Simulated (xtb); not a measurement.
# GFN0-xTB run of [GeCl3]− (SMILES [Cl][Ge-]([Cl])[Cl])

What is the vertical singlet–triplet gap of [GeCl3]− at GFN0-xTB? 

The calculation is run with xtb 6.7.1.

2 further runs of the same task are left out: 2 set aside as unsound or not needed.

## (1) The system as given

[GeCl3]− has 4 atoms, charge -1, and is taken as a singlet. SMILES: `[Cl][Ge-]([Cl])[Cl]`. The shape comes from GFN2-xTB, which is rough for such elements, and wasn't checked as a minimum.

Bond lengths: Ge1–Cl2 2.315 Å, Ge1–Cl3 2.314 Å, Ge1–Cl4 2.319 Å. Angles: Cl2–Ge1–Cl3 96.6°, Cl2–Ge1–Cl4 97.8°, Cl3–Ge1–Cl4 97.8°.

## (2) Energy and forces at GFN0-xTB

The input, in.coord:

```
$coord angs
    -0.0279400    -0.0292100     0.8627500  Ge
     2.0108600    -0.0098800    -0.2328800  Cl
    -0.9545500     1.7643700    -0.2685700  Cl
    -1.0283800    -1.7252800    -0.3613000  Cl
$end
```

Started as:

```console
$ xtb --grad --chrg -1 --gfn0 -- in.coord | tee xtb.out
```

Log:

```text
* xtb version 6.7.1
[...]
[WARNING] Please study the warnings concerning your input carefully
-1- prog_main_parseArguments: The use of '--gfn0' is discouraged, please use '--gfn 0' next time
########################################################################
[...]
          :  # basis functions                  40          :
[...]
          :  # electrons                        26          :
[...]
 Zeroth order Hamiltonian       ...        0 min,  0.001 sec ( 11.310%)
[...]
         ::                     SUMMARY                     ::
         :::::::::::::::::::::::::::::::::::::::::::::::::::::
         :: total energy             -16.365725708662 Eh    ::
         :: gradient norm              0.015252710538 Eh/a0 ::
         :: HOMO-LUMO gap              4.934602542344 eV    ::
         ::.................................................::
         :: H0 energy                -15.085541044403 Eh    ::
         :: repulsion energy           0.002943098210 Eh    ::
         :: electrostat energy        -1.281622765972 Eh    ::
         :: -> Gsolv                   0.000000000000 Eh    ::
         ::    -> Gsasa                0.000000000000 Eh    ::
         ::    -> Gshift               0.000000000000 Eh    ::
         :: dispersion energy         -0.001504996497 Eh    ::
         :: short-range corr.          0.000000000000 Eh    ::
         :: add. restraining           0.000000000000 Eh    ::
         :: total charge              -1.000000000000 e     ::
         :::::::::::::::::::::::::::::::::::::::::::::::::::::
[...]
        13        2.0000           -0.3988782             -10.8540 (HOMO)
        14                         -0.2175349              -5.9194 (LUMO)
[...]
     #   Z          covCN         q      C6AA      α(0)
     1  32 Ge       2.365     0.503   239.475    30.716
     2  17 Cl       0.789    -0.500   113.451    16.281
     3  17 Cl       0.790    -0.500   113.450    16.281
     4  17 Cl       0.788    -0.502   113.505    16.285
[...]
     #   Z sym  total        # sym  WBO       # sym  WBO       # sym  WBO
 ---------------------------------------------------------------------------
     1  32 Ge   3.043 --     3 Cl   1.015     2 Cl   1.015     4 Cl   1.013
     2  17 Cl   1.081 --     1 Ge   1.015
     3  17 Cl   1.082 --     1 Ge   1.015
     4  17 Cl   1.079 --     1 Ge   1.013
 ---------------------------------------------------------------------------
[...]
          | TOTAL ENERGY              -16.365725708662 Eh   |
          | GRADIENT NORM               0.015252710538 Eh/α |
          | HOMO-LUMO GAP               4.934602542344 eV   |
           -------------------------------------------------
[...]
```

Standard error:

```text
normal termination of xtb
```

Run time: 0.064 s. Hardware: 1 thread of Intel Xeon Platinum 8259CL at 2.50GHz (Skylake/Cascade Lake), shared host.

## (3) The triplet at the same level

The input, geom.xyz:

```xyz
4
start
Ge    -0.02794    -0.02921     0.86275
Cl     2.01086    -0.00988    -0.23288
Cl    -0.95455     1.76437    -0.26857
Cl    -1.02838    -1.72528    -0.36130
```

Started as:

```console
$ xtb geom.xyz --json --gfn0 --grad --chrg -1 --uhf 2 -P 1 | tee geom.out
```

Log:

```text
* xtb version 6.7.1
[...]
[WARNING] Please study the warnings concerning your input carefully
-1- prog_main_parseArguments: The use of '--gfn0' is discouraged, please use '--gfn 0' next time
########################################################################
[...]
          :  # basis functions                  40          :
[...]
          :  # electrons                        26          :
[...]
 Zeroth order Hamiltonian       ...        0 min,  0.000 sec ( 12.379%)
[...]
         ::                     SUMMARY                     ::
         :::::::::::::::::::::::::::::::::::::::::::::::::::::
         :: total energy             -16.185148499468 Eh    ::
         :: gradient norm              0.062188881572 Eh/a0 ::
         :: HOMO-LUMO gap              0.036191951676 eV    ::
         ::.................................................::
         :: H0 energy                -14.904963835209 Eh    ::
         :: repulsion energy           0.002943098210 Eh    ::
         :: electrostat energy        -1.281622765972 Eh    ::
         :: -> Gsolv                   0.000000000000 Eh    ::
         ::    -> Gsasa                0.000000000000 Eh    ::
         ::    -> Gshift               0.000000000000 Eh    ::
         :: dispersion energy         -0.001504996497 Eh    ::
         :: short-range corr.          0.000000000000 Eh    ::
         :: add. restraining           0.000000000000 Eh    ::
         :: total charge              -1.000000000000 e     ::
         :::::::::::::::::::::::::::::::::::::::::::::::::::::
[...]
        14        0.6682           -0.2175349              -5.9194 (HOMO)
        15        0.3318           -0.2162049              -5.8832 (LUMO)
[...]
     #   Z          covCN         q      C6AA      α(0)
     1  32 Ge       2.365     0.503   239.475    30.716
     2  17 Cl       0.789    -0.500   113.451    16.281
     3  17 Cl       0.790    -0.500   113.450    16.281
     4  17 Cl       0.788    -0.502   113.505    16.285
[...]
     #   Z sym  total        # sym  WBO       # sym  WBO       # sym  WBO
 ---------------------------------------------------------------------------
     1  32 Ge   2.836 --     4 Cl   0.955     3 Cl   0.941     2 Cl   0.940
     2  17 Cl   1.153 --     1 Ge   0.940     3 Cl   0.109     4 Cl   0.103
     3  17 Cl   1.154 --     1 Ge   0.941     2 Cl   0.109     4 Cl   0.103
     4  17 Cl   1.161 --     1 Ge   0.955     2 Cl   0.103     3 Cl   0.103
 ---------------------------------------------------------------------------
[...]
          | TOTAL ENERGY              -16.185148499468 Eh   |
          | GRADIENT NORM               0.062188881572 Eh/α |
          | HOMO-LUMO GAP               0.036191951676 eV   |
           -------------------------------------------------
[...]
```

Standard error:

```text
normal termination of xtb
```

Wall time 0.039 s (1 thread of Intel Xeon Platinum 8259CL at 2.50GHz (Skylake/Cascade Lake), shared host).

## (4) Outcome

Level: GFN0-xTB.

```
                                        quantity         value
                           singlet: total energy  -16.36573 Eh
                            singlet: HOMO energy     -10.85 eV
                            singlet: LUMO energy      -5.92 eV
                          singlet: HOMO–LUMO gap       4.93 eV
                      singlet: dispersion energy  -3.95 kJ/mol
               singlet: largest force on an atom    0.602 eV/Å
         singlet: mean polarisability (D4 model)    79.6 bohr³
                           triplet: total energy  -16.18515 Eh
            triplet: HOMO energy (partly filled)      -5.92 eV
                            triplet: LUMO energy      -5.88 eV
                      triplet: dispersion energy  -3.95 kJ/mol
               triplet: largest force on an atom    2.289 eV/Å
         triplet: mean polarisability (D4 model)    79.6 bohr³
vertical energy of the triplet above the singlet      4.914 eV
```

**Reading.** The method runs without spin polarisation, so open shells lack the exchange term that lowers high spin: such gaps come out too high and can have the wrong sign. The largest force (singlet) is 0.60 eV/Å: the shape isn't a stationary point for this species at this level. At this shape the triplet lies 4.91 eV (113 kcal/mol) above the singlet. For an anion a state so high probably lies above electron detachment.
